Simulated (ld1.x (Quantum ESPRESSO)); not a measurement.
# A TM potential for Tm, from input to tests, part 2 of 2

Do these settings give a usable potential? It is generated, then checked for transferability, scattering, ghosts and hardness.

ld1.x (Quantum ESPRESSO) 7.5; PBEsol, scalar-relativistic. The steps go on from the part before.

## Step 3: Configuration tests

Tm.test.in reads:

```
 &input
   title='Tm', zed=69., rel=1, dft='PBESOL', iswitch=2,
   config='[Xe] 4f13 5d0 6s1 6p0'
 /
 &test
   file_pseudo='Tm.UPF', nconf=8,
   configts(1)='4f13 5d0 6s1 6p0',
   configts(2)='4f13 5d0 6s2 6p0',
   configts(3)='4f13 5d0 6s0 6p0',
   configts(4)='4f12 5d0 6s0 6p0',
   configts(5)='4f11 5d0 6s0 6p0',
   configts(6)='4f13 5d0 6s0 6p1',
   configts(7)='4f14 5d0 6s0 6p0',
   configts(8)='4f13 5d0.5 6s1.5 6p0'
 /
```

On the command line:

```bash
$ ld1.x < Tm.test.in > Tm.test.out
```

Tm.test.out, the pseudopotential blocks, each with the warnings that came before it:

```text
     ---------------------- Testing the pseudopotential ----------------------

     Tm
     scalar relativistic calculation

     atomic number is 69.00   valence charge is 15.00
     dft =PBESOL   lsd =0 sic =0 latt =0  beta=0.20 tr2=1.0E-14
     mesh =1269 r(mesh) = 101.07810 xmin = -7.00 dx = 0.01250

     n l     nl             e AE (Ry)        e PS (Ry)    De AE-PS (Ry)
     4 3     4F   1(13.00)       -0.72063       -0.72063       -0.00001
     3 2     5D   1( 0.00)       -0.48335       -0.48336        0.00000
     1 0     6S   1( 1.00)       -0.67266       -0.67266        0.00000
     2 1     6P   1( 0.00)       -0.40139       -0.40139        0.00000

     eps = 7.4E-15  iter = 11

     Etot =  -27125.911259 Ry,  -13562.955630 Ha, -369066.824272 eV
     Etotps =  -272.675771 Ry,    -136.337885 Ha,   -3709.942860 eV

     Ekin =     455.931641 Ry,     227.965821 Ha,    6203.265999 eV
     Encl =    -326.379300 Ry,    -163.189650 Ha,   -4440.616594 eV
     Ehrt =     196.178658 Ry,      98.089329 Ha,    2669.146616 eV
     Ecxc =    -114.271717 Ry,     -57.135859 Ha,   -1554.745920 eV
     (Ecc =     -69.621723 Ry,     -34.810861 Ha,    -947.251795 eV)
     Epseu=    -484.135053 Ry,    -242.067526 Ha,   -6586.992960 eV

     ---------------------- End of pseudopotential test ----------------------

     Warning: n=4, l=3 expected 0 nodes, found 1
     ---------------------- Testing the pseudopotential ----------------------

     Tm
     scalar relativistic calculation

     atomic number is 69.00   valence charge is 15.00
     dft =PBESOL   lsd =0 sic =0 latt =0  beta=0.20 tr2=1.0E-14
     mesh =1269 r(mesh) = 101.07810 xmin = -7.00 dx = 0.01250

     n l     nl             e AE (Ry)        e PS (Ry)    De AE-PS (Ry)
     4 3     4F   1(13.00)       -0.23060       -0.23493        0.00433
     3 2     5D   1( 0.00)       -0.05901       -0.05840       -0.00061
     1 0     6S   1( 2.00)       -0.28605       -0.28569       -0.00036
     2 1     6P   1( 0.00)       -0.08075       -0.08136        0.00060

     eps = 9.4E-15  iter = 17

     Etot =  -27126.386792 Ry,  -13563.193396 Ha, -369073.294223 eV
     Etotps =  -273.151107 Ry,    -136.575553 Ha,   -3716.410136 eV
     dEtot_ae =      -0.475533 Ry
     dEtot_ps =      -0.475336 Ry,   Delta E=      -0.000197 Ry

     Ekin =     455.459524 Ry,     227.729762 Ha,    6196.842515 eV
     Encl =    -333.736210 Ry,    -166.868105 Ha,   -4540.712451 eV
     Ehrt =     203.151215 Ry,     101.575608 Ha,    2764.013095 eV
     Ecxc =    -114.544544 Ry,     -57.272272 Ha,   -1558.457911 eV
     (Ecc =     -69.621723 Ry,     -34.810861 Ha,    -947.251795 eV)
     Epseu=    -483.481093 Ry,    -241.740547 Ha,   -6578.095384 eV

     ---------------------- End of pseudopotential test ----------------------

     ---------------------- Testing the pseudopotential ----------------------

     Tm
     scalar relativistic calculation

     atomic number is 69.00   valence charge is 15.00
     dft =PBESOL   lsd =0 sic =0 latt =0  beta=0.20 tr2=1.0E-14
     mesh =1269 r(mesh) = 101.07810 xmin = -7.00 dx = 0.01250

     n l     nl             e AE (Ry)        e PS (Ry)    De AE-PS (Ry)
     4 3     4F   1(13.00)       -1.29225       -1.29517        0.00292
     3 2     5D   1( 0.00)       -0.98175       -0.98817        0.00643  !
     1 0     6S   1( 0.00)       -1.09336       -1.09907        0.00571  !
     2 1     6P   1( 0.00)       -0.75031       -0.75398        0.00367

     eps = 8.3E-16  iter = 10

     Etot =  -27125.030639 Ry,  -13562.515320 Ha, -369054.842831 eV
     Etotps =  -271.792774 Ry,    -135.896387 Ha,   -3697.929077 eV
     dEtot_ae =       0.880620 Ry
     dEtot_ps =       0.882997 Ry,   Delta E=      -0.002377 Ry

     Ekin =     456.627748 Ry,     228.313874 Ha,    6212.737007 eV
     Encl =    -317.743763 Ry,    -158.871881 Ha,   -4323.124129 eV
     Ehrt =     188.447000 Ry,      94.223500 Ha,    2563.952057 eV
     Ecxc =    -113.991420 Ry,     -56.995710 Ha,   -1550.932281 eV
     (Ecc =     -69.621723 Ry,     -34.810861 Ha,    -947.251795 eV)
     Epseu=    -485.132339 Ry,    -242.566170 Ha,   -6600.561731 eV

     ---------------------- End of pseudopotential test ----------------------

     ---------------------- Testing the pseudopotential ----------------------

     Tm
     scalar relativistic calculation

     atomic number is 69.00   valence charge is 15.00
     dft =PBESOL   lsd =0 sic =0 latt =0  beta=0.20 tr2=1.0E-14
     mesh =1269 r(mesh) = 101.07810 xmin = -7.00 dx = 0.01250

     n l     nl             e AE (Ry)        e PS (Ry)    De AE-PS (Ry)
     4 3     4F   1(12.00)       -2.63062       -3.00143        0.37081  !
     3 2     5D   1( 0.00)       -1.83583       -1.91005        0.07422  !
     1 0     6S   1( 0.00)       -1.74596       -1.78099        0.03503  !
     2 1     6P   1( 0.00)       -1.30062       -1.31839        0.01777  !

     eps = 7.2E-15  iter =  9

     Etot =  -27123.085688 Ry,  -13561.542844 Ha, -369028.380419 eV
     Etotps =  -269.673078 Ry,    -134.836539 Ha,   -3669.089139 eV
     dEtot_ae =       2.825571 Ry
     dEtot_ps =       3.002693 Ry,   Delta E=      -0.177122 Ry

     Ekin =     437.433935 Ry,     218.716968 Ha,    5951.591883 eV
     Encl =    -298.046840 Ry,    -149.023420 Ha,   -4055.133840 eV
     Ehrt =     166.875385 Ry,      83.437693 Ha,    2270.455279 eV
     Ecxc =    -111.565564 Ry,     -55.782782 Ha,   -1517.926826 eV
     (Ecc =     -69.621723 Ry,     -34.810861 Ha,    -947.251795 eV)
     Epseu=    -464.369994 Ry,    -232.184997 Ha,   -6318.075635 eV

     ---------------------- End of pseudopotential test ----------------------

     Warning: n=3, l=2 expected 0 nodes, found 1
     ---------------------- Testing the pseudopotential ----------------------

     Tm
     scalar relativistic calculation

     atomic number is 69.00   valence charge is 15.00
     dft =PBESOL   lsd =0 sic =0 latt =0  beta=0.20 tr2=1.0E-14
     mesh =1269 r(mesh) = 101.07810 xmin = -7.00 dx = 0.01250

     n l     nl             e AE (Ry)        e PS (Ry)    De AE-PS (Ry)
     4 3     4F   1(11.00)       -4.17206       -4.95660        0.78454  !
     3 2     5D   1( 0.00)       -2.81553       -2.96809        0.15256  !
     1 0     6S   1( 0.00)       -2.48068       -2.58734        0.10666  !
     2 1     6P   1( 0.00)       -1.94096       -1.99946        0.05851  !

     eps = 7.3E-15  iter =  8

     Etot =  -27119.696317 Ry,  -13559.848158 Ha, -368982.265675 eV
     Etotps =  -265.709031 Ry,    -132.854516 Ha,   -3615.155538 eV
     dEtot_ae =       6.214942 Ry
     dEtot_ps =       6.966740 Ry,   Delta E=      -0.751797 Ry

     Ekin =     412.949040 Ry,     206.474520 Ha,    5618.457917 eV
     Encl =    -276.298270 Ry,    -138.149135 Ha,   -3759.229471 eV
     Ehrt =     144.089671 Ry,      72.044835 Ha,    1960.439845 eV
     Ecxc =    -108.677003 Ry,     -54.338502 Ha,   -1478.625957 eV
     (Ecc =     -69.621723 Ry,     -34.810861 Ha,    -947.251795 eV)
     Epseu=    -437.772469 Ry,    -218.886235 Ha,   -5956.197873 eV

     ---------------------- End of pseudopotential test ----------------------

     ---------------------- Testing the pseudopotential ----------------------

     Tm
     scalar relativistic calculation

     atomic number is 69.00   valence charge is 15.00
     dft =PBESOL   lsd =0 sic =0 latt =0  beta=0.20 tr2=1.0E-14
     mesh =1269 r(mesh) = 101.07810 xmin = -7.00 dx = 0.01250

     n l     nl             e AE (Ry)        e PS (Ry)    De AE-PS (Ry)
     4 3     4F   1(13.00)       -0.82795       -0.83643        0.00848  !
     3 2     5D   1( 0.00)       -0.56176       -0.56702        0.00526  !
     1 0     6S   1( 0.00)       -0.73086       -0.73343        0.00257
     2 1     6P   1( 1.00)       -0.45908       -0.45915        0.00007

     eps = 2.6E-15  iter = 17

     Etot =  -27125.639935 Ry,  -13562.819968 Ha, -369063.132723 eV
     Etotps =  -272.403127 Ry,    -136.201563 Ha,   -3706.233350 eV
     dEtot_ae =       0.271324 Ry
     dEtot_ps =       0.272644 Ry,   Delta E=      -0.001320 Ry

     Ekin =     456.501056 Ry,     228.250528 Ha,    6211.013274 eV
     Encl =    -324.672476 Ry,    -162.336238 Ha,   -4417.394072 eV
     Ehrt =     194.609015 Ry,      97.304508 Ha,    2647.790540 eV
     Ecxc =    -114.188752 Ry,     -57.094376 Ha,   -1553.617123 eV
     (Ecc =     -69.621723 Ry,     -34.810861 Ha,    -947.251795 eV)
     Epseu=    -484.651969 Ry,    -242.325985 Ha,   -6594.025968 eV

     ---------------------- End of pseudopotential test ----------------------

     BEWARE! Errors in PS-KS equations
     Warning: n=1, l=0 expected 0 nodes, found 2
     Warning: n=2, l=1 expected 0 nodes, found 5
     ---------------------- Testing the pseudopotential ----------------------

     Tm
     scalar relativistic calculation

     atomic number is 69.00   valence charge is 15.00
     dft =PBESOL   lsd =0 sic =0 latt =0  beta=0.20 tr2=1.0E-14
     mesh =1269 r(mesh) = 101.07810 xmin = -7.00 dx = 0.01250

     n l     nl             e AE (Ry)        e PS (Ry)    De AE-PS (Ry)
     4 3     4F   1(14.00)       -0.26539       -0.00279       -0.26260  !
     3 2     5D   1( 0.00)       -0.32272       -0.32272        0.00000
     1 0     6S   1( 0.00)       -0.55684       -0.55684        0.00000
     2 1     6P   1( 0.00)       -0.32232       -0.32232        0.00000

     eps = 2.9E-15  iter = 49

     Etot =  -27125.775235 Ry,  -13562.887618 Ha, -369064.973576 eV
     Etotps =   -69.660847 Ry,     -34.830423 Ha,    -947.784106 eV
     dEtot_ae =       0.136024 Ry
     dEtot_ps =     203.014924 Ry,   Delta E=    -202.878900 Ry

     Ekin =      -0.039124 Ry,      -0.019562 Ha,      -0.532311 eV
     Encl =       0.000000 Ry,       0.000000 Ha,       0.000000 eV
     Ehrt =       0.000000 Ry,       0.000000 Ha,       0.000000 eV
     Ecxc =     -69.621723 Ry,     -34.810861 Ha,    -947.251795 eV
     (Ecc =     -69.621723 Ry,     -34.810861 Ha,    -947.251795 eV)

     ---------------------- End of pseudopotential test ----------------------

     ---------------------- Testing the pseudopotential ----------------------

     Tm
     scalar relativistic calculation

     atomic number is 69.00   valence charge is 15.00
     dft =PBESOL   lsd =0 sic =0 latt =0  beta=0.20 tr2=1.0E-14
     mesh =1269 r(mesh) = 101.07810 xmin = -7.00 dx = 0.01250

     n l     nl             e AE (Ry)        e PS (Ry)    De AE-PS (Ry)
     4 3     4F   1(13.00)       -0.21204       -0.20901       -0.00304
     3 2     5D   1( 0.50)       -0.05411       -0.05309       -0.00102
     1 0     6S   1( 1.50)       -0.28303       -0.28315        0.00012
     2 1     6P   1( 0.00)       -0.08343       -0.08471        0.00128

     eps = 4.1E-15  iter = 18

     Etot =  -27126.272839 Ry,  -13563.136419 Ha, -369071.743816 eV
     Etotps =  -273.036682 Ry,    -136.518341 Ha,   -3714.853305 eV
     dEtot_ae =      -0.361580 Ry
     dEtot_ps =      -0.360911 Ry,   Delta E=      -0.000669 Ry

     Ekin =     455.499152 Ry,     227.749576 Ha,    6197.381686 eV
     Encl =    -333.957213 Ry,    -166.978607 Ha,   -4543.719362 eV
     Ehrt =     203.486851 Ry,     101.743426 Ha,    2768.579654 eV
     Ecxc =    -114.573883 Ry,     -57.286941 Ha,   -1558.857092 eV
     (Ecc =     -69.621723 Ry,     -34.810861 Ha,    -947.251795 eV)
     Epseu=    -483.491589 Ry,    -241.745795 Ha,   -6578.238191 eV

     ---------------------- End of pseudopotential test ----------------------
```

1 test gave no usable energy difference (4f14 5d0 6s0 6p0).

Excitation and ionisation energies from 4f13 5d0 6s1 6p0, with the error of the potential. A star marks tests that logged a warning.

| valence configuration | charge | ΔE all-electron (eV) | error AE − PS (meV) |
| --- | --- | --- | --- |
| 4f13 5d0 6s2 6p0 * | 0 | -6.470 | -2.7 |
| 4f13 5d0 6s0 6p0 | +2 | 11.981 | -32 |
| 4f12 5d0 6s0 6p0 | +3 | 38.444 | -2410 |
| 4f11 5d0 6s0 6p0 * | +4 | 84.559 | -10229 |
| 4f13 5d0 6s0 6p1 | +1 | 3.692 | -18 |
| 4f13 5d0.5 6s1.5 6p0 | 0 | -4.920 | -9.1 |

## Step 4: Logarithmic derivatives

Taken from the files of the generation run. The phase is arctan(r·u′/u) with u = r·R, unwrapped, with energies in Ry. A pole is an energy at which the radial function vanishes at the test radius. The pseudo phase is shifted by a multiple of π to meet the all-electron one at the reference energy. Levels narrower than the energy grid can be missing from the poles. The last column is the largest difference on the grid between −1 and +1 Ry.

| channel | radius (bohr) | reference (Ry) | poles AE | poles PS | window around the reference with phases within 0.05 rad (Ry) | largest difference near zero (rad) |
| --- | --- | --- | --- | --- | --- | --- |
| s | 4.09 | -0.67 | -0.14, 3.26 | -0.14, 2.51 | below 0.7 | 0.094 |
| p | 4.09 | -0.40 | -2.47, 0.59, 4.24 | 0.52, 3.42 | -2.4 to 1.0 | 0.034 |
| d | 4.09 | -0.48 | -0.30, 2.01 | -0.30, 2.38 | below 0.3 | 0.336 |
| f | 4.09 | -0.72 | -0.71, 1.40, 4.26 | -0.71, 1.90 | below 0.0 | 0.484 |

Phases (rad) along the scan:

```
E (Ry)    f AE    f PS    p AE    p PS
 -3.00   1.430   1.430   1.408  -1.731
 -2.52   1.417   1.417   1.345  -1.751
 -2.04   1.401   1.401  -1.774  -1.780
 -1.56   1.377   1.378  -1.825  -1.829
 -1.08   1.340   1.341  -1.931  -1.935
 -0.60  -1.851  -1.846  -2.364  -2.367
 -0.12  -2.016  -1.990  -4.261  -4.268
  0.36  -2.907  -2.562  -4.644  -4.660
  0.84  -4.437  -4.212  -4.769  -4.803
  1.32  -4.688  -4.577  -4.876  -4.994
  1.80  -4.819  -4.695  -5.106  -6.442
  2.28  -5.043  -4.769  -6.708  -7.621
  2.76  -6.931  -4.848  -7.596  -7.770
  3.24  -7.664  -4.992  -7.744  -7.836
  3.72  -7.786  -5.725  -7.809  -7.883
  4.20  -7.848  -7.441  -7.851  -7.932
  4.68  -7.897  -7.688  -7.887  -8.008
```

## Step 5: Cutoff and ghost test in a Bessel basis

This step uses the generator's waves and projectors in a separate script. Basis: spherical Bessel functions vanishing at 20 bohr, q² up to the cutoff; potential fixed at the reference.

All-electron valence levels (Ry): 6p -0.4014, 5d -0.4834, 4f -0.7206, 6s -0.6727. The lowest levels of each channel (Ry) by cutoff; the last column sums, over occupied levels, occupation times the distance from the level at 400 Ry. A positive value at high cutoff is not a bound level.

```
cutoff (Ry)     p #1     d #1     f #1     s #1  Σ f·Δε (mRy)
          8  -0.4013  -0.4042  -0.0704  -0.6710        8452.2
         18  -0.4014  -0.4830  -0.0704  -0.6726        8450.5
         35  -0.4014  -0.4834  -0.0704  -0.6727        8450.3
         55  -0.4014  -0.4834  -0.0704  -0.6727        8450.3
         90  -0.4014  -0.4834  -0.0705  -0.6727        8449.9
        140  -0.4014  -0.4834  -0.0712  -0.6727        8440.1
        230  -0.4014  -0.4834  -0.7108  -0.6727         125.7
        300  -0.4014  -0.4834  -0.7201  -0.6727           4.8
        400  -0.4014  -0.4834  -0.7205  -0.6727           0.0
```

The sum stays within 10 mRy from 300 Ry and within 1 mRy only somewhere over 300 Ry. The sum leaves out empty levels, which can need more. Ghost test: no level below the all-electron spectrum of its channel (p, d, f, s tested).

## Step 6: Results

This closing draws on all 2 parts.

| quantity | value |
| --- | --- |
| cutoffs for 10 and 1 mRy, occupied levels | 300 Ry and over 300 Ry |
| bound ghosts | none found |
| largest test error (AE − PS) | -10229 meV, for 4f11 5d0 6s0 6p0 (one of 3 tests with a warning) (1 test unsolved) |
| largest phase difference near zero energy, channels read | 0.484 rad |

The worst unpolarised test, 4f11 5d0 6s0 6p0, is off by 10229 meV on 84.6 eV; by total energies transferability rates as poor. That test lies far up in energy; among those under 40 eV, nearer to bonding, the largest error is 2410 meV. Of the tests 1 gave no usable energy difference, which is a warning in itself. It counts as very hard, with 300 Ry needed at the looser tolerance. The tighter tolerance needs over 300 Ry, and converged work needs a cutoff nearer that. The slowest occupied level is 4f: taken alone it needs 300 Ry to come within 1 mRy, against 10 Ry for 6s. The Bessel-basis test finds no level below the valence levels. Near zero energy the largest phase difference among the channels read is 0.48 rad, in the f channel. All of this concerns the isolated atom, not yet a solid.

Timing: the run behind this took 5.1 s (wall time) on one thread of Intel Xeon Platinum 8488C. The machine was shared, so the time is rough.
